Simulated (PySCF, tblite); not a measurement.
**C5H13GeN: geometry, infrared bands and NMR shifts**

Wanted: the infrared bands and NMR shifts of C5H13GeN (`C[CH2][GeH2]/[CH]=C\CN`), by calculation.

Programs: tblite 0.8.0 and PySCF 2.14.0, with density-fitted response routines of our own. Each step states its level of theory. These are calculated values for one molecule in the gas phase, unless marked as measured. Atoms count from 0, in the outputs and in this text.

### Step 1. The molecule as given

20 atoms, charge 0, multiplicity 1; geometry from: force field or distance geometry start.

Bonds of the start (Å): C0–C1 1.53, C1–Ge2 1.94, Ge2–C3 1.93, C3–C4 1.32, C4–C5 1.50, C5–N6 1.46, C0–H7 1.08, C0–H8 1.11, C0–H9 1.11, C1–H10 1.11, C1–H11 1.09, Ge2–H12 1.55, Ge2–H13 1.56, C3–H14 1.09, C4–H15 1.11, C5–H16 1.11, C5–H17 1.12, N6–H18 1.06, N6–H19 1.06.

### Step 2. Geometry optimisation with GFN2-xTB

The job: settings as JSON, then the geometry in Å.

```
{"job": {"kind": "relax", "xc": "GFN2-xTB", "basis": "xTB"}, "charge": 0, "multiplicity": 1}
C      3.443100    -0.056000    -0.400200
C      2.206300     0.766900    -0.758600
Ge     0.570000    -0.241900    -0.524300
C     -0.633200     0.888300     0.472800
C     -1.835000     0.443800     0.808900
C     -2.301200    -0.922200     0.387600
N     -3.480400    -0.664400    -0.441700
H      3.788200    -0.628100    -1.252500
H      3.190800    -0.671000     0.490500
H      4.234900     0.658300    -0.090400
H      2.161300     1.624500    -0.055100
H      2.225400     1.152400    -1.781700
H     -0.013700    -0.601800    -1.916900
H      0.816900    -1.588300     0.231000
H     -0.292900     1.880100     0.778100
H     -2.531700     1.077800     1.392300
H     -2.622400    -1.531700     1.256800
H     -1.510000    -1.422400    -0.225200
H     -4.206300    -0.320900     0.255100
H     -3.215300     0.167200    -1.039200
```

The run is started by

```
$ OMP_NUM_THREADS=1 python probes_run.py task.json out
```

One launch serves the whole session: the jobs run in the order shown.

What it wrote:

```text
step      E/eV     max force
  0    -601.19004    1.584
  1    -601.34272    0.779
  2    -601.42326    0.700
  3    -601.46489    0.632
  4    -601.49944    0.395
  5    -601.51981    0.377
  6    -601.55054    0.451
  7    -601.57613    0.490
  8    -601.59848    0.413
  9    -601.61301    0.308
 10    -601.62511    0.339
 11    -601.64050    0.367
 12    -601.65749    0.275
 13    -601.66878    0.191
 14    -601.67465    0.171
 15    -601.67926    0.153
 16    -601.68524    0.208
 17    -601.69213    0.217
 18    -601.69786    0.156
 19    -601.70182    0.124
 20    -601.70528    0.124
 21    -601.70919    0.165
 22    -601.71280    0.134
 23    -601.71514    0.114
 24    -601.71687    0.106
 25    -601.71899    0.128
 26    -601.72181    0.165
 27    -601.72479    0.146
 28    -601.72714    0.098
 29    -601.72877    0.093
 30    -601.73011    0.085
 31    -601.73140    0.076
 32    -601.73257    0.077
 33    -601.73365    0.077
 34    -601.73467    0.069
 35    -601.73559    0.068
 36    -601.73637    0.057
 37    -601.73704    0.070
 38    -601.73766    0.068
 39    -601.73824    0.071
 40    -601.73880    0.069
 41    -601.73939    0.072
 42    -601.73996    0.074
 43    -601.74039    0.055
 44    -601.74066    0.039
 45    -601.74090    0.036
 46    -601.74122    0.051
 47    -601.74155    0.045
 48    -601.74183    0.041
 49    -601.74203    0.031
 50    -601.74222    0.032
 51    -601.74240    0.030
 52    -601.74257    0.030
 53    -601.74271    0.029
 54    -601.74285    0.034
 55    -601.74301    0.038
 56    -601.74316    0.030
 57    -601.74327    0.022
 58    -601.74335    0.019
 59    -601.74343    0.025
 60    -601.74351    0.028
 61    -601.74361    0.029
 62    -601.74370    0.029
 63    -601.74380    0.029
 64    -601.74391    0.034
 65    -601.74403    0.031
 66    -601.74414    0.024
 67    -601.74428    0.035
 68    -601.74444    0.038
 69    -601.74462    0.042
 70    -601.74477    0.040
 71    -601.74492    0.031
 72    -601.74512    0.058
 73    -601.74546    0.080
 74    -601.74591    0.081
 75    -601.74632    0.045
 76    -601.74657    0.033
 77    -601.74676    0.042
 78    -601.74704    0.065
 79    -601.74754    0.085
 80    -601.74811    0.079
 81    -601.74864    0.053
 82    -601.74908    0.055
 83    -601.74954    0.061
 84    -601.74994    0.060
 85    -601.75038    0.054
 86    -601.75069    0.043
 87    -601.75106    0.044
 88    -601.75135    0.062
 89    -601.75211    0.089
 90    -601.75293    0.091
 91    -601.75399    0.074
 92    -601.75514    0.077
 93    -601.75664    0.099
 94    -601.75827    0.100
 95    -601.75830    0.188
 96    -601.76137    0.080
 97    -601.76266    0.062
 98    -601.76415    0.087
 99    -601.76504    0.085
100    -601.76593    0.067
101    -601.76659    0.045
102    -601.76695    0.044
103    -601.76732    0.042
104    -601.76774    0.049
105    -601.76820    0.057
106    -601.76860    0.052
107    -601.76902    0.043
108    -601.76948    0.050
109    -601.77007    0.056
110    -601.77078    0.070
111    -601.77161    0.083
112    -601.77236    0.069
113    -601.77306    0.053
114    -601.77341    0.044
115    -601.77375    0.048
116    -601.77432    0.059
117    -601.77505    0.059
118    -601.77557    0.055
119    -601.77590    0.036
120    -601.77613    0.035
121    -601.77634    0.031
122    -601.77660    0.029
123    -601.77687    0.028
124    -601.77707    0.030
125    -601.77725    0.029
126    -601.77742    0.030
127    -601.77763    0.032
128    -601.77785    0.033
129    -601.77806    0.036
130    -601.77829    0.033
131    -601.77855    0.035
132    -601.77882    0.035
133    -601.77908    0.049
134    -601.77932    0.043
135    -601.77960    0.039
136    -601.77990    0.044
137    -601.78028    0.044
138    -601.78059    0.038
139    -601.78079    0.022
140    -601.78090    0.022
141    -601.78099    0.018
142    -601.78106    0.017
143    -601.78111    0.014
144    -601.78114    0.012
145    -601.78116    0.011
146    -601.78118    0.009
```

Step by step: (not every step is listed)

```csv
step,energy from step 0 (eV),largest force (eV/Å)
0,0.0000,1.5835
1,-0.1527,0.7793
2,-0.2332,0.6999
3,-0.2749,0.6316
4,-0.3094,0.3947
5,-0.3298,0.3770
6,-0.3605,0.4508
7,-0.3861,0.4904
8,-0.4084,0.4128
21,-0.5192,0.1650
34,-0.5446,0.0692
47,-0.5515,0.0446
60,-0.5535,0.0279
73,-0.5554,0.0802
86,-0.5607,0.0428
99,-0.5750,0.0851
112,-0.5823,0.0688
125,-0.5872,0.0294
138,-0.5906,0.0379
141,-0.5910,0.0185
142,-0.5910,0.0173
143,-0.5911,0.0142
144,-0.5911,0.0116
145,-0.5911,0.0106
146,-0.5911,0.0091
```

Distances of close pairs at the start and the end, largest changes first:

```csv
bond,before (Å),after (Å),change (Å)
Ge2–H13,1.563,1.508,-0.056
N6–H18,1.063,1.016,-0.048
C1–Ge2,1.937,1.981,+0.044
Ge2–H12,1.552,1.509,-0.044
N6–H19,1.058,1.015,-0.043
Ge2–C3,1.929,1.957,+0.028
C5–H17,1.119,1.095,-0.024
C0–H8,1.111,1.089,-0.023
```

The end geometry stands in the next job.

### Step 3. Infrared spectrum with GFN2-xTB

The job: settings as JSON, then the geometry in Å.

```
{"job": {"kind": "ir", "xc": "GFN2-xTB", "basis": "xTB"}, "charge": 0, "multiplicity": 1}
C      3.580193     0.008752    -0.826151
C      2.377237     0.806218    -0.341931
Ge     0.732857    -0.282421    -0.154425
C     -0.711335     0.866770     0.495658
C     -1.972179     0.525421     0.720490
C     -2.560356    -0.827419     0.452226
N     -3.662414    -0.806033    -0.500121
H      3.376249    -0.439860    -1.796782
H      3.813237    -0.793393    -0.128230
H      4.458259     0.646668    -0.920109
H      2.606512     1.264794     0.622555
H      2.178492     1.625666    -1.036516
H      0.380977    -0.921934    -1.474860
H      0.970828    -1.435857     0.786769
H     -0.416686     1.889153     0.706402
H     -2.683586     1.261825     1.086668
H     -2.943132    -1.253294     1.386177
H     -1.785843    -1.493849     0.058607
H     -4.403590    -0.199629    -0.162202
H     -3.340868    -0.430897    -1.386958
```

What it wrote:

```text
mode    cm-1     km/mol
  1      21.8      0.24
  2      42.3      0.15
  3      52.3      0.02
  4      74.0      0.60
  5     161.3      5.70
  6     208.0      0.70
  7     214.1      1.99
  8     250.7      2.22
  9     290.1     37.89
 10     369.6     24.35
 11     430.7     21.66
 12     489.2     10.79
 13     562.3     71.58
 14     604.8     25.76
 15     609.8     65.86
 16     689.5    298.62
 17     738.5     98.98
 18     746.3      8.08
 19     854.6    176.99
 20     889.9     15.01
 21     933.5     90.27
 22     944.0     71.94
 23     971.4     15.62
 24    1009.8     10.65
 25    1029.3     54.97
 26    1070.8     15.05
 27    1095.2      2.97
 28    1103.0      7.21
 29    1223.5      9.19
 30    1234.4      4.58
 31    1265.5      2.79
 32    1283.3     12.10
 33    1301.9      1.34
 34    1329.6      4.10
 35    1415.7      0.39
 36    1453.6      1.32
 37    1466.8      0.13
 38    1502.9      1.30
 39    1504.5      3.53
 40    1567.5     30.05
 41    1670.4     43.38
 42    1921.4    279.09
 43    1975.8    524.69
 44    2931.1     41.03
 45    2938.9     34.63
 46    2942.0     52.33
 47    2958.1     36.10
 48    2985.8     63.38
 49    3006.0     45.79
 50    3007.3    100.09
 51    3014.8     50.03
 52    3022.6     27.18
 53    3376.1      9.02
 54    3407.3      9.33
```

The strongest bands and the atoms that carry them (share of the mass-weighted mode):

```csv
cm⁻¹,km/mol,atoms
690,298.6,"H12 40 %, H13 38 %, C3 13 %"
738,99.0,"H14 34 %, H15 19 %, C4 11 %"
855,177.0,"H12 48 %, H13 48 %"
934,90.3,"H15 25 %, H14 20 %, H18 16 %, N6 12 %"
944,71.9,"H15 24 %, H14 18 %, H18 16 %, N6 12 %"
1921,279.1,"H12 57 %, H13 42 %"
1976,524.7,"H13 57 %, H12 42 %"
3007,100.1,"H14 60 %, H9 16 %, H15 15 %"
```

### Step 4. Shielding tensors: PBE0/pcSseg-1

Same as in step 3 but for these lines:

```diff
@@ -1,2 +1,2 @@
-{"job": {"kind": "ir", "xc": "GFN2-xTB", "basis": "xTB"}, "charge": 0, "multiplicity": 1}
+{"job": {"kind": "nmr", "xc": "PBE0", "basis": "pcSseg-1"}, "charge": 0, "multiplicity": 1}
 C      3.580193     0.008752    -0.826151
```

Level: GIAO PBE0/pcSseg-1 NMR shielding, non-relativistic, gas phase.

What it wrote:

```text
coarse grid: 70576 points
cycle   1  E = -2329.1589373488  dE = -1.580e-01  |g| = 9.578e-01  |ddm| = 3.933e+00
cycle   2  E = -2329.1266001775  dE =  3.234e-02  |g| = 9.968e-01  |ddm| = 1.135e+00
cycle   3  E = -2329.2540484420  dE = -1.274e-01  |g| = 8.929e-02  |ddm| = 6.862e-01
cycle   4  E = -2329.2553575913  dE = -1.309e-03  |g| = 2.930e-02  |ddm| = 8.978e-02
cycle   5  E = -2329.2555543196  dE = -1.967e-04  |g| = 7.237e-03  |ddm| = 2.987e-02
cycle   6  E = -2329.2555661431  dE = -1.182e-05  |g| = 1.837e-03  |ddm| = 8.284e-03
cycle   7  E = -2329.2555668328  dE = -6.897e-07  |g| = 8.990e-04  |ddm| = 2.274e-03
final grid: 149912 points
cycle   8  E = -2329.2556181674  dE =  3.284e-07  |g| = 1.550e-03  |ddm| = 2.965e-03
cycle   9  E = -2329.2556167945  dE =  1.373e-06  |g| = 2.776e-03  |ddm| = 3.391e-03
cycle  10  E = -2329.2556187830  dE = -1.989e-06  |g| = 1.107e-04  |ddm| = 2.207e-03
cycle  11  E = -2329.2556187862  dE = -3.109e-09  |g| = 1.282e-05  |ddm| = 1.013e-04
cycle  12  E = -2329.2556187862  dE = -3.274e-11  |g| = 3.957e-06  |ddm| = 1.587e-05
converged SCF energy = -2329.2556187862

GIAO shielding tensors (ppm)
atom      isotropic    diamagn.    paramagn.     s11        s22        s33       span
  0 C      174.227     244.120     -69.893    165.976    168.100    188.606     22.630
  1 C      178.197     252.083     -73.886    169.120    175.221    190.251     21.131
  2 Ge    1499.457    2758.152   -1258.694   1419.757   1450.935   1627.680    207.924
  3 C       60.244     261.422    -201.178    -41.108     65.990    155.851    196.959
  4 C       26.474     257.518    -231.044    -96.404     37.108    138.718    235.122
  5 C      134.309     249.255    -114.947    114.176    137.336    151.414     37.238
  6 N      226.039     315.804     -89.765    200.294    235.097    242.725     42.430
  7 H       30.606      28.622       1.984     25.546     29.347     36.925     11.378
  8 H       30.606      28.506       2.099     25.597     29.219     37.001     11.404
  9 H       30.193      25.751       4.442     24.845     27.311     38.422     13.578
 10 H       30.644      32.401      -1.757     25.008     29.738     37.187     12.179
 11 H       30.657      32.564      -1.907     25.088     29.728     37.156     12.069
 12 H       27.484      31.844      -4.360     20.489     24.168     37.796     17.307
 13 H       27.537      31.707      -4.170     20.463     23.886     38.261     17.798
 14 H       26.170      34.362      -8.192     23.014     25.463     30.033      7.019
 15 H       25.119      33.222      -8.104     22.288     24.955     28.113      5.825
 16 H       28.245      30.089      -1.844     23.765     28.000     32.971      9.206
 17 H       28.523      32.673      -4.149     23.289     28.114     34.167     10.877
 18 H       31.131      29.585       1.546     24.605     28.317     40.471     15.866
 19 H       31.266      32.562      -1.296     24.315     30.361     39.122     14.808
```

It took 72 s on 1 thread of Arm Neoverse N1, shared host; peak memory 0.86 GiB.

Shifts follow as δ = σ(reference) − σ, with reference shieldings (ppm) from runs at the same level and on the same kind of geometry: 1H TMS 31.72, 13C TMS 186.9, 15N NH3 267.7, 73Ge GeMe4 1331. The references are single molecules in the gas phase, so shifts against H2O, NH3, PH3, H3PO4 or CFCl3 are not on the usual liquid scales and can be off by tens of ppm. Atoms listed in one row are averaged.

```csv
atoms,environment,σ (ppm),δ (ppm)
C4,alkene CH,26.5,160.5
C3,alkene CH,60.2,126.7
C5,allylic sp3 CH2 bonded to N,134.3,52.6
C0,methyl carbon,174.2,12.7
C1,sp3 CH2 bonded to Ge,178.2,8.7
H15,hydrogen on an alkene CH,25.12,6.60
H14,hydrogen on an alkene CH,26.17,5.55
"H12, H13",hydrogen on a germanium bonded to 2 C,27.51,4.21
"H16, H17",hydrogen on an allylic sp3 CH2 bonded to N,28.38,3.33
"H7, H8, H9",hydrogen on a methyl carbon,30.47,1.25
"H10, H11",hydrogen on an sp3 CH2 bonded to Ge,30.65,1.07
"H18, H19",hydrogen on an amine nitrogen,31.20,0.52
Ge2,"germanium bonded to 2 C, 2 H",1499,-168
N6,amine nitrogen,226.0,41.7
```

Charges from the same density, by scheme (e):

```csv
atoms,Mulliken,IAO,Hirshfeld,ESP fit
C0,-0.26,-0.41,-0.12,-0.26
C1,-0.53,-0.49,-0.14,0.03
Ge2,0.47,0.61,0.33,0.31
C3,-0.43,-0.41,-0.15,-0.32
C4,-0.16,-0.14,-0.05,-0.33
C5,-0.03,-0.15,-0.03,0.36
N6,-0.45,-0.57,-0.24,-0.99
```

Mayer bond orders: C0–C1 1.04, C1–Ge2 0.97, Ge2–C3 0.87, C3–C4 1.90, C4–C5 1.03, C5–N6 1.00.

### Step 5. What came out

| quantity | value |
| --- | --- |
| strongest single infrared mode (GFN2-xTB) | 1976 cm⁻¹, 525 km/mol |
| zero-point energy (GFN2-xTB) | 103.2 kcal/mol |
| 13C shifts against TMS (PBE0/pcSseg-1) | 160.5, 126.7, 52.6, 12.7, 8.7 ppm |
| 1H shifts against TMS (PBE0/pcSseg-1, means over atoms taken as alike) | 6.60, 5.55, 4.21, 3.33, 1.25, 1.07, 0.52 ppm |
| 73Ge shifts against GeMe4 (PBE0/pcSseg-1) | -168 ppm |
| 15N shifts against NH3 (PBE0/pcSseg-1) | 41.7 ppm |

Over 146 steps the energy fell by 0.591 eV; of the close pairs, Ge2–H13 changed most, 1.563 to 1.508 Å. All 54 modes are real, so the xTB geometry is a minimum. The strongest single mode, at 1976 cm⁻¹, moves mainly H13 and H12. Unscaled tight-binding wavenumbers are off by several per cent, some by more. Its intensities can rank the bands wrongly. At PBE0/pcSseg-1: Shielding is most anisotropic at C4 (span 235 ppm, paramagnetic term -231 ppm). Spin-orbit coupling is left out, which matters for shieldings and couplings at and beside the heavy atoms.
